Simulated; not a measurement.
# ScSi6: one candidate of a structure search

Where does this trial cell of ScSi6 go when cell and atoms are let free?

Computed with an electronic-structure code (DFT PBE, scalar-relativistic, plane waves, PAW, unless a step's input says otherwise).

**1. The system as given**

It takes space group Im-3m (No. 229, cubic). The conventional cell has a = 6.279 Å, b = 6.279 Å, c = 6.279 Å, α = 90.00°, β = 90.00°, γ = 90.00°. Sc (site symmetry m-3m) has 24 Si at 3.51 Å as nearest neighbours. Around Si (site symmetry -4m2) lie 4 Si at 2.22 Å.

Structure file:

```
CELL_PARAMETERS angstrom
-3.13955 3.13955 3.13955
3.13955 -3.13955 3.13955
3.13955 3.13955 -3.13955
ATOMIC_POSITIONS crystal
Sc 0.00000 0.00000 0.00000
Si 0.75000 0.25000 0.50000
Si 0.25000 0.75000 0.50000
Si 0.50000 0.25000 0.75000
Si 0.75000 0.50000 0.25000
Si 0.50000 0.75000 0.25000
Si 0.25000 0.50000 0.75000
```

Recipe of the guess: 4-connected net of one element, guests in its cages (Im-3m, No. 229). The dimensions are guesses.

**2. The guess as it stands, on a coarse mesh**

input.yaml reads:

```yaml
crystal:
  lattice:
    - [-3.13955411, 3.13955411, 3.13955411]
    - [3.13955411, -3.13955411, 3.13955411]
    - [3.13955411, 3.13955411, -3.13955411]
  atoms:
    - { symbol: Sc, position: [0.0, 0.0, 0.0] }
    - { symbol: Si, position: [0.75, 0.25, 0.5] }
    - { symbol: Si, position: [0.25, 0.75, 0.5] }
    - { symbol: Si, position: [0.5, 0.25, 0.75] }
    - { symbol: Si, position: [0.75, 0.5, 0.25] }
    - { symbol: Si, position: [0.5, 0.75, 0.25] }
    - { symbol: Si, position: [0.25, 0.5, 0.75] }
basis:
  ecutwfc: 420
kpoints:
  mp_grid: { grid: [4, 4, 4] }
hamiltonian:
  xc: pbe
scf:
  occupations: { method: gaussian, width: 0.1 }
  lower_state_search: "off"
output:
  forces: true
  stress: true
  eigenvalues: true
```

On the command line:

```
> dft run input.yaml --threads 1 --pin off --max-ram 2048MiB --backend cpu --events-out ev --progress --plain --runs-dir out
```

The log of the run, cut to the lines that bear on the results:

```text
[...]
SCF converged after 7 iterations
Free energy (F): -5947.196243 eV
[...]
E sigma→0 (E₀):  -5947.181369 eV
Entropy (-TS):   -0.029748 eV (-4.250 meV/atom)
Fermi energy:    8.826343 eV
[...]
--- Forces (eV/Å), atoms counted from 1 ---
  atom   1  Sc    -0.00000000     0.00000000     0.00000000
  atom   2  Si     0.00000000     0.00000000    -0.00000000
  atom   3  Si    -0.00000000    -0.00000000    -0.00000000
  atom   4  Si     0.00000000     0.00000000    -0.00000000
  atom   5  Si     0.00000000     0.00000000    -0.00000000
  atom   6  Si    -0.00000000    -0.00000000     0.00000000
  atom   7  Si    -0.00000000     0.00000000     0.00000000
[...]
--- Stress (GPa, compression-positive) ---
       18.562002       0.000000       0.000000
        0.000000      18.562002      -0.000000
        0.000000       0.000000      18.562002
  P = ⅓ Tr σ = 18.5620 GPa (185.620 kbar)
--- Band table (eV; the first three rows and the last of 8) ---
  k-point 0: bands = ["-42.2455", "-20.8271", "-20.8271", "-20.8271", "-4.3836", "0.7449", "0.7449", "1.2602", "1.2602", "1.2602", "4.7318", "4.7318", "4.7318", "5.8367", "5.8367", "5.8367", "9.2191", "9.2708", "9.2708", "10.1365", "10.1365", "10.1365", "10.2589", "10.2589", "10.2589"]
[...]
```

It took 2.1 s on 1 thread of Arm Neoverse V1, shared host; peak memory 0.35 GiB.

From the probe: pressure 18.6 GPa, largest force 0.00 eV/Å, gap on this mesh none (metal). A guess like this is first relaxed loosely on the coarse mesh.

**3. A loose first relaxation**

Edit input.yaml of step 2 so:

```diff
@@ -26 +26,6 @@
   eigenvalues: true
+relax:
+  adjacent_minimum: "off"
+  f_tol: 0.04
+  max_steps: 70
+  cell: { stress_tol: 0.4 }
```

On the command line:

```
> dft run input.yaml --threads 1 --pin off --max-ram 2048MiB --backend cpu --events-out ev --progress --plain --runs-dir out
```

The log of the run:

```text
Warning: RAYON_NUM_THREADS=1 ignored (pool sized by the plan → 1); use --threads N
Engine: dft, aarch64-unknown-linux-gnu
Pseudopotentials: kind: paw
Pseudopotential: Sc, paw, valence charge 11, recommended cutoff 420 eV (normal), Sc.paw
Pseudopotential: Si, paw, valence charge 4, recommended cutoff 420 eV (normal), Si.paw
Functional definition: PBE
  parameter kappa = 0.804
  parameter beta = 0.06672455060314922
  exchange = pbe_x(kappa = kappa, mu = beta*pi^2/3)
  correlation = pbe_c(beta = beta)
Crystal: 7 atoms, lattice volume = 123.784 Å³
Basis set: ecut = 420 eV, 2491 PW (Γ), exchange–correlation on 80×80×80 points (8 copies of the dense FFT grid, shifted against one another)
Bands: 25, of which v1, the nominal top of the filled ones, is band 18 counted from 1 (17 counted from 0)
Symmetry: 48 space group operations
Space group: Im-3m (ITA 229), of the structure as read, at distance tolerance 5.0e-5 Å
k-points: 8 of 64
Non-local potential: Sc, projectors of the file, l = 0: 3, l = 1: 2, l = 2: 3, l = 3: 1
Non-local potential: Si, projectors of the file, l = 0: 2, l = 1: 2, l = 2: 2
PAW form: soft (Blöchl's): semilocal exchange-correlation on the pseudo side does not see the compensation charge
PAW one-centre angular grid: Sc, 590 points (default); XC on 64 Gauss nodes
PAW one-centre angular grid: Si, 110 points (default); XC on 64 Gauss nodes
Initial density: superposition of atomic densities (neutral atoms: chi_scale 0, normalization atom), corrected by the library's trained network
Initial wavefunctions: pseudopotential atomic-orbital guess
Functional: x = pbe(κ = 0.804, μ = 0.2195149727645171), c = pbe(β = 0.06672455060314922)
SCF iter   1: F=—  HF=-5947.252965 eV  |F-HF|=—  |Δ(HF+E_count)|=         —  Δρ=1.24e-2  dr2=4.73e-1  ethr=1.77e-3  ⟨swp⟩=7.1  Hψ=1091  notcnv=0
preconditioner: auto → Kerker (q_TF=auto, 2.210 Å⁻¹)  [metal: Δε(μ)=0.017 eV  Ē_g=6.719 eV  σ=0.100 eV  W_gap=0.09  n_scr=18 (ndim 8)  ℏωp=17.3 eV  f_vac=0.000  D(μ)=5.46/eV (n_scr^D=42)]
SCF iter   2: F=—  HF=-5947.211629 eV  |F-HF|=—  |Δ(HF+E_count)|=   4.13e-2  Δρ=6.51e-3  dr2=1.42e-1  ethr=1.35e-3  ⟨swp⟩=2.0  Hψ=304  notcnv=0  defer=7
SCF iter   3: F=—  HF=-5947.196212 eV  |F-HF|=—  |Δ(HF+E_count)|=   1.54e-2  Δρ=8.60e-4  dr2=9.39e-4  ethr=4.06e-4  ⟨swp⟩=2.0  Hψ=238  notcnv=0  defer=7
SCF iter   4: F=—  HF=-5947.196271 eV  |F-HF|=—  |Δ(HF+E_count)|=   5.92e-5  Δρ=2.54e-4  dr2=1.88e-4  ethr=2.68e-6  ⟨swp⟩=2.0  Hψ=317  notcnv=0  defer=7
SCF iter   5: F=—  HF=-5947.196256 eV  |F-HF|=—  |Δ(HF+E_count)|=   1.51e-5  Δρ=4.30e-5  dr2=5.17e-6  ethr=5.36e-7  ⟨swp⟩=1.4  Hψ=191  notcnv=0  defer=7
SCF iter   6: F=—  HF=-5947.196243 eV  |F-HF|=—  |Δ(HF+E_count)|=   1.24e-5  Δρ=8.85e-6  dr2=1.97e-7  ethr=1.48e-8  ⟨swp⟩=1.5  Hψ=204  notcnv=0  defer=11
SCF iter   7: F=-5947.196243 eV  HF=-5947.196243 eV  |F-HF|=4.07e-9  |Δ(HF+E_count)|=   3.72e-8  Δρ=1.74e-6  dr2=6.94e-9  ethr=2.86e-10  ⟨swp⟩=8.8  Hψ=802  notcnv=0
SCF 1 converged in 7 iterations: F = -5947.196243 eV  dr2 = 6.94e-9
relax step   1: F+E_penalty+E_count = -5947.19624347 eV  Δ(F+E_penalty+E_count) = +0.000e0 eV  max|allowed force component| = 1.404e-17 eV/Å  Δτ_max = 0.0000 Å  P = +18.562 GPa  Ω = 123.784 Å³  (7 SCF iters, dr2 threshold 1.00e-7 eV, accepted)
Crystal: 7 atoms, lattice volume = 138.005 Å³
Basis set: ecut = 420 eV, 2731 PW (Γ), exchange–correlation on 80×80×80 points (8 copies of the dense FFT grid, shifted against one another)
Initial density: handed on by an earlier stage of this run
Initial wavefunctions: those handed on with the density
iter 1 solved again at ethr=1.40e-3 eV; its pass at ethr=3.10e-3 eV (dr2=4.89e-1 eV) is discarded
SCF iter   1: F=—  HF=-5948.260535 eV  |F-HF|=—  |Δ(HF+E_count)|=         —  Δρ=1.11e-2  dr2=4.91e-1  ethr=1.40e-3  ⟨swp⟩=1.0  Hψ=1158  notcnv=0
preconditioner: auto → Kerker (q_TF=auto, 2.171 Å⁻¹)  [metal: Δε(μ)=0.074 eV  Ē_g=5.943 eV  σ=0.100 eV  W_gap=0.39  n_scr=18 (ndim 8)  ℏωp=16.4 eV  f_vac=0.000  D(μ)=5.41/eV (n_scr^D=42)]
SCF iter   2: F=—  HF=-5948.218085 eV  |F-HF|=—  |Δ(HF+E_count)|=   4.25e-2  Δρ=5.89e-3  dr2=1.49e-1  ethr=1.40e-3  ⟨swp⟩=1.0  Hψ=200  notcnv=0
SCF iter   3: F=—  HF=-5948.200330 eV  |F-HF|=—  |Δ(HF+E_count)|=   1.78e-2  Δρ=5.83e-4  dr2=4.96e-4  ethr=4.27e-4  ⟨swp⟩=1.2  Hψ=202  notcnv=0
SCF iter   4: F=—  HF=-5948.200725 eV  |F-HF|=—  |Δ(HF+E_count)|=   3.95e-4  Δρ=2.07e-4  dr2=5.42e-5  ethr=1.42e-6  ⟨swp⟩=2.0  Hψ=304  notcnv=0
SCF iter   5: F=—  HF=-5948.200751 eV  |F-HF|=—  |Δ(HF+E_count)|=   2.65e-5  Δρ=3.86e-5  dr2=3.67e-6  ethr=1.55e-7  ⟨swp⟩=2.1  Hψ=291  notcnv=0
SCF iter   6: F=-5948.200751 eV  HF=-5948.200751 eV  |F-HF|=6.09e-9  |Δ(HF+E_count)|=   4.47e-7  Δρ=1.15e-5  dr2=3.03e-7  ethr=2.00e-9  ⟨swp⟩=6.2  Hψ=909  notcnv=0
SCF 2 converged in 6 iterations: F = -5948.200751 eV  dr2 = 3.03e-7
relax step   2: F+E_penalty+E_count = -5948.20075142 eV  Δ(F+E_penalty+E_count) = -1.005e0 eV  max|allowed force component| = 1.435e-17 eV/Å  Δτ_max = 0.0000 Å  P = +5.249 GPa  Ω = 138.005 Å³  energy of the carried Pulay correction = -2.599e-3 eV  (6 SCF iters, dr2 threshold 7.00e-7 eV, accepted)
Crystal: 7 atoms, lattice volume = 144.544 Å³
Basis set: ecut = 420 eV, 2899 PW (Γ), exchange–correlation on 80×80×80 points (8 copies of the dense FFT grid, shifted against one another)
iter 1 solved again at ethr=2.41e-4 eV; its pass at ethr=3.10e-3 eV (dr2=8.43e-2 eV) is discarded
SCF iter   1: F=—  HF=-5948.334357 eV  |F-HF|=—  |Δ(HF+E_count)|=         —  Δρ=4.48e-3  dr2=8.46e-2  ethr=2.41e-4  ⟨swp⟩=1.1  Hψ=1171  notcnv=0
preconditioner: auto → Kerker (q_TF=auto, 2.154 Å⁻¹)  [metal: Δε(μ)=0.041 eV  Ē_g=5.820 eV  σ=0.100 eV  W_gap=0.23  n_scr=18 (ndim 8)  ℏωp=16.0 eV  f_vac=0.000  D(μ)=6.72/eV (n_scr^D=54)]
SCF iter   2: F=—  HF=-5948.327495 eV  |F-HF|=—  |Δ(HF+E_count)|=   6.86e-3  Δρ=2.36e-3  dr2=2.51e-2  ethr=2.41e-4  ⟨swp⟩=1.0  Hψ=200  notcnv=0
SCF iter   3: F=—  HF=-5948.324634 eV  |F-HF|=—  |Δ(HF+E_count)|=   2.86e-3  Δρ=2.30e-4  dr2=1.40e-4  ethr=7.16e-5  ⟨swp⟩=1.0  Hψ=200  notcnv=0
SCF iter   4: F=—  HF=-5948.324634 eV  |F-HF|=—  |Δ(HF+E_count)|=   3.07e-7  Δρ=8.52e-5  dr2=1.33e-5  ethr=4.01e-7  ⟨swp⟩=2.1  Hψ=302  notcnv=0
iter 5 did not close the SCF: its close was put off for the readings that it lacked (scf_convergence_deferred on its scf_iter line)
SCF iter   5: F=-5948.324637 eV  HF=-5948.324637 eV  |F-HF|=4.97e-8  |Δ(HF+E_count)|=   2.77e-6  Δρ=1.31e-5  dr2=4.49e-7  ethr=3.79e-8  ⟨swp⟩=2.1  Hψ=268  notcnv=0
SCF iter   6: F=-5948.324637 eV  HF=-5948.324637 eV  |F-HF|=1.04e-9  |Δ(HF+E_count)|=   1.03e-7  Δρ=4.47e-6  dr2=4.68e-8  ethr=1.28e-9  ⟨swp⟩=2.9  Hψ=776  notcnv=0
SCF 3 converged in 6 iterations: F = -5948.324637 eV  dr2 = 4.68e-8
relax step   3: F+E_penalty+E_count = -5948.32463686 eV  Δ(F+E_penalty+E_count) = -1.239e-1 eV  max|allowed force component| = 2.473e-17 eV/Å  Δτ_max = 0.0000 Å  P = +1.035 GPa  Ω = 144.544 Å³  energy of the carried Pulay correction = -3.702e-3 eV  (6 SCF iters, dr2 threshold 7.00e-7 eV, accepted)
Crystal: 7 atoms, lattice volume = 146.247 Å³
iter 1 solved again at ethr=1.31e-5 eV; its pass at ethr=3.10e-3 eV (dr2=4.60e-3 eV) is discarded
SCF iter   1: F=—  HF=-5948.330925 eV  |F-HF|=—  |Δ(HF+E_count)|=         —  Δρ=1.07e-3  dr2=4.96e-3  ethr=1.31e-5  ⟨swp⟩=1.9  Hψ=993  notcnv=0
preconditioner: auto → Kerker (q_TF=auto, 2.150 Å⁻¹)  [metal: Δε(μ)=0.106 eV  Ē_g=5.813 eV  σ=0.100 eV  W_gap=0.47  n_scr=18 (ndim 8)  ℏωp=16.0 eV  f_vac=0.000  D(μ)=6.72/eV (n_scr^D=54)]
SCF iter   2: F=—  HF=-5948.330520 eV  |F-HF|=—  |Δ(HF+E_count)|=   4.05e-4  Δρ=5.78e-4  dr2=1.51e-3  ethr=1.31e-5  ⟨swp⟩=1.0  Hψ=200  notcnv=0
SCF iter   3: F=—  HF=-5948.330346 eV  |F-HF|=—  |Δ(HF+E_count)|=   1.74e-4  Δρ=6.02e-5  dr2=7.17e-6  ethr=4.32e-6  ⟨swp⟩=1.1  Hψ=201  notcnv=0
SCF iter   4: F=—  HF=-5948.330270 eV  |F-HF|=—  |Δ(HF+E_count)|=   7.54e-5  Δρ=1.62e-5  dr2=3.23e-7  ethr=2.05e-8  ⟨swp⟩=2.1  Hψ=324  notcnv=0
iter 5 did not close the SCF: its close was put off for the readings that it lacked (scf_convergence_deferred on its scf_iter line)
SCF iter   5: F=-5948.330270 eV  HF=-5948.330270 eV  |F-HF|=5.43e-9  |Δ(HF+E_count)|=   2.01e-7  Δρ=5.16e-6  dr2=4.66e-8  ethr=9.22e-10  ⟨swp⟩=2.0  Hψ=324  notcnv=0
SCF iter   6: F=-5948.330270 eV  HF=-5948.330270 eV  |F-HF|=9.41e-10  |Δ(HF+E_count)|=   1.15e-8  Δρ=1.36e-6  dr2=3.61e-9  ethr=1.33e-10  ⟨swp⟩=2.0  Hψ=624  notcnv=0
SCF 4 converged in 6 iterations: F = -5948.330270 eV  dr2 = 3.61e-9
relax step   4: F+E_penalty+E_count = -5948.33027041 eV  Δ(F+E_penalty+E_count) = -5.634e-3 eV  max|allowed force component| = 1.561e-17 eV/Å  Δτ_max = 0.0000 Å  P = +0.087 GPa  Ω = 146.247 Å³  energy of the carried Pulay correction = -3.980e-3 eV  (6 SCF iters, dr2 threshold 7.00e-7 eV, accepted)
Initial wavefunctions: pseudopotential atomic-orbital guess (no wavefunctions were taken with the density)
iter 1 solved again at ethr=8.36e-8 eV; its pass at ethr=3.10e-3 eV (dr2=2.92e-5 eV) is discarded
SCF iter   1: F=—  HF=-5948.339343 eV  |F-HF|=—  |Δ(HF+E_count)|=         —  Δρ=1.77e-4  dr2=5.73e-6  ethr=8.36e-8  ⟨swp⟩=3.1  Hψ=1658  notcnv=0
preconditioner: auto → Kerker (q_TF=auto, 2.150 Å⁻¹)  [metal: Δε(μ)=0.103 eV  Ē_g=5.828 eV  σ=0.100 eV  W_gap=0.45  n_scr=18 (ndim 8)  ℏωp=16.0 eV  f_vac=0.000  D(μ)=6.60/eV (n_scr^D=54)]
SCF iter   2: F=—  HF=-5948.339313 eV  |F-HF|=—  |Δ(HF+E_count)|=   2.96e-5  Δρ=9.36e-5  dr2=1.63e-6  ethr=1.64e-8  ⟨swp⟩=2.6  Hψ=317  notcnv=0
SCF iter   3: F=—  HF=-5948.339330 eV  |F-HF|=—  |Δ(HF+E_count)|=   1.64e-5  Δρ=2.35e-6  dr2=6.40e-9  ethr=4.66e-9  ⟨swp⟩=2.0  Hψ=307  notcnv=0
iter 4 did not close the SCF: its close was put off for the readings that it lacked (scf_convergence_deferred on its scf_iter line)
SCF iter   4: F=-5948.339330 eV  HF=-5948.339330 eV  |F-HF|=2.35e-10  |Δ(HF+E_count)|=   3.01e-9  Δρ=4.60e-7  dr2=4.85e-10  ethr=1.83e-11  ⟨swp⟩=2.0  Hψ=339  notcnv=0
iter 5 did not close the SCF: its close was put off for the readings that it lacked (scf_convergence_deferred on its scf_iter line)
SCF iter   5: F=-5948.339330 eV  HF=-5948.339330 eV  |F-HF|=9.09e-13  |Δ(HF+E_count)|=  6.73e-11  Δρ=7.28e-8  dr2=5.42e-12  ethr=1.38e-12  ⟨swp⟩=1.9  Hψ=255  notcnv=0
SCF iter   6: F=-5948.339330 eV  HF=-5948.339330 eV  |F-HF|=2.73e-12  |Δ(HF+E_count)|=    0.00e0  Δρ=1.83e-8  dr2=8.96e-13  ethr=1.00e-12  ⟨swp⟩=1.2  Hψ=454  notcnv=0
SCF 5 converged in 6 iterations: F = -5948.339330 eV  dr2 = 8.96e-13
relax step   5: F+E_penalty+E_count = -5948.33932965 eV  Δ(F+E_penalty+E_count) = -9.059e-3 eV  max|allowed force component| = 1.138e-17 eV/Å  Δτ_max = 0.0000 Å  P = +0.164 GPa  Ω = 146.247 Å³  stress off target by 1.64e-1 GPa  SCF on the basis re-selected at this cell (its energy is not comparable with the rows above)  (6 SCF iters)
basis re-selected at this cell: Δ(F+E_penalty+E_count) = -9.059e-3 eV, ΔP = +0.077 GPa vs the last step (what re-selecting the basis moved, of the pressure what is left beyond the Pulay correction that the steps carried, after the strain that the cell walked since its last selection, with what the two solves' SCF thresholds leave and, on support functions, any second-order correction that the steps lacked; it is no measure of the basis error at this ecutwfc). This SCF's stress stands 1.64e-1 GPa from its target on what of the cell is left free (relax.cell.stress_tol is 4.00e-1 GPa) and its largest allowed force component is 1.14e-17 eV/Å (relax.f_tol is 4.00e-2 eV/Å): within both
SCF converged after 6 iterations
Free energy (F): -5948.339330 eV
Harris-Foulkes:  -5948.339330 eV  (|F-HF|=2.73e-12)
Internal energy: -5948.306321 eV  (E = F + TS)
E sigma→0 (E₀):  -5948.322825 eV
Entropy (-TS):   -0.033009 eV (-4.716 meV/atom)
Fermi energy:    7.023082 eV
--- Per-component energies (eV) ---
  E_band       = -166.085354
  E_kinetic    = 500.508233
  E_local      = -1169.576595  (includes V_loc(G=0)·N_el)
  E_nonlocal   = 239.969084
  E_hartree    = 400.976480
  E_xc         = -434.871431
  E_vxc        = -408.731550  (∫ρ·V_xc dr)
  E_paw        = -4031.459665  (= ΣΔE_a)
  E_vpaw       = -130.207547  (= ΣTr[D̂ρ^β])
  E_aug_tail   = 0.000047  (compensation charges beyond the density's cutoff)
  E_ewald      = -1453.852474
  E_smearing   = -0.033009  (= −TS)
  E_closure    = 0.000000  (closes the sum)
  Σ components = -5948.339330   (vs F -5948.339330, Δ=0.00e0)
--- Forces (eV/Å), atoms counted from 1 ---
  atom   1  Sc    -0.00000000     0.00000000    -0.00000000
  atom   2  Si    -0.00000000    -0.00000000     0.00000000
  atom   3  Si     0.00000000     0.00000000    -0.00000000
  atom   4  Si     0.00000000     0.00000000     0.00000000
  atom   5  Si     0.00000000     0.00000000     0.00000000
  atom   6  Si     0.00000000     0.00000000     0.00000000
  atom   7  Si    -0.00000000    -0.00000000     0.00000000
  max |Σ_I F_I| component: 1.54e-17 eV/Å
--- Stress (GPa, compression-positive) ---
        0.163548       0.000000       0.000000
       -0.000000       0.163548      -0.000000
       -0.000000       0.000000       0.163548
  P = ⅓ Tr σ = 0.1635 GPa (1.635 kbar)
--- Band table (eV; the first three rows and the last of 8) ---
  k-point 0: bands = ["-44.3550", "-22.9260", "-22.9260", "-22.9260", "-5.0836", "-0.3920", "-0.3920", "-0.2483", "-0.2483", "-0.2483", "3.5320", "3.5320", "3.5320", "4.4360", "4.4360", "4.4360", "7.3009", "7.3009", "7.3570", "8.0761", "8.0761", "8.0761", "8.2483", "8.2483", "8.2483"]
  k-point 1: bands = ["-44.3550", "-22.9262", "-22.9261", "-22.9260", "-4.7565", "-2.1405", "-1.1761", "-0.4561", "0.9477", "1.4419", "3.0266", "3.0396", "4.2019", "4.3198", "4.8220", "5.3387", "6.7460", "6.9824", "7.4855", "7.5396", "7.7352", "7.9062", "8.0751", "9.0574", "9.1717"]
  k-point 2: bands = ["-44.3550", "-22.9263", "-22.9261", "-22.9260", "-4.0706", "-3.3564", "-1.4709", "-0.6284", "1.9126", "2.4538", "2.6340", "2.7578", "3.6147", "4.5267", "5.4797", "6.1340", "6.4352", "7.2732", "7.3298", "7.3650", "7.6741", "8.2305", "8.7769", "9.0092", "9.3442"]
  k-point 7: bands = ["-44.3550", "-22.9262", "-22.9262", "-22.9262", "-3.4557", "-3.4557", "-1.0363", "-1.0363", "-1.0363", "1.0434", "4.7432", "4.7432", "4.7432", "6.5839", "6.5839", "6.5839", "6.9743", "6.9743", "6.9743", "7.1190", "7.6831", "7.6831", "7.8700", "7.8700", "7.8700"]
--- Relaxed structure (4 steps of the walk, 4 accepted, 1 SCFs on fresh bases) ---
  F+E_penalty+E_count = -5948.33932965 eV   max|allowed force component| = 1.138e-17 eV/Å   (the final SCF, on the basis selected at the relaxed cell)
  cell:  # Å, volume = 146.2467 Å³
    - [-3.319010678551331, 3.319010678551331, 3.319010678551331]
    - [3.319010678551331, -3.319010678551331, 3.319010678551331]
    - [3.319010678551331, 3.319010678551331, -3.319010678551331]
  atoms:
    - { symbol: Sc, position: [1.0706683616428659e-34, -1.2117619808660784e-34, -1.6774336832922252e-34] }
    - { symbol: Si, position: [0.75, 0.25000000000000006, 0.5] }
    - { symbol: Si, position: [0.25000000000000006, 0.75, 0.5] }
    - { symbol: Si, position: [0.5, 0.24999999999999997, 0.75] }
    - { symbol: Si, position: [0.75, 0.5, 0.25] }
    - { symbol: Si, position: [0.5, 0.75, 0.25] }
    - { symbol: Si, position: [0.24999999999999997, 0.5, 0.75] }
```

It took 11 s on 1 thread of Arm Neoverse V1, shared host; peak memory 0.38 GiB.

Relaxation path:

```csv
step,E - E(step 1) (eV/cell),largest force component (eV/Å),pressure (GPa),volume (Å³)
1,0.0000,0.0000,18.56,123.78
2,-1.0045,0.0000,5.25,138.00
3,-1.1284,0.0000,1.04,144.54
4,-1.1340,0.0000,0.09,146.25
5,-1.1431,0.0000,0.16,146.25
```

Step 1 is the start. Step 5 repeats the geometry before it on a plane-wave basis chosen anew for that cell, so its energy need not be comparable with the rows above.

Lengths and angles in the start's conventional setting:

|  | before | after | change |
| --- | --- | --- | --- |
| a (Å) | 6.279 | 6.638 | +5.7 % |
| b (Å) | 6.279 | 6.638 | +5.7 % |
| c (Å) | 6.279 | 6.638 | +5.7 % |
| volume (Å³/atom) | 17.68 | 20.89 | +18.1 % |
| shortest distance (Å) | 2.220 | 2.347 | +5.7 % |
| space group (0.01 Å) | Im-3m | Im-3m | same |

The run keeps the 48 symmetry operations of the start, so it could not have lowered the symmetry.

(Part 1 of 2 ends here.)
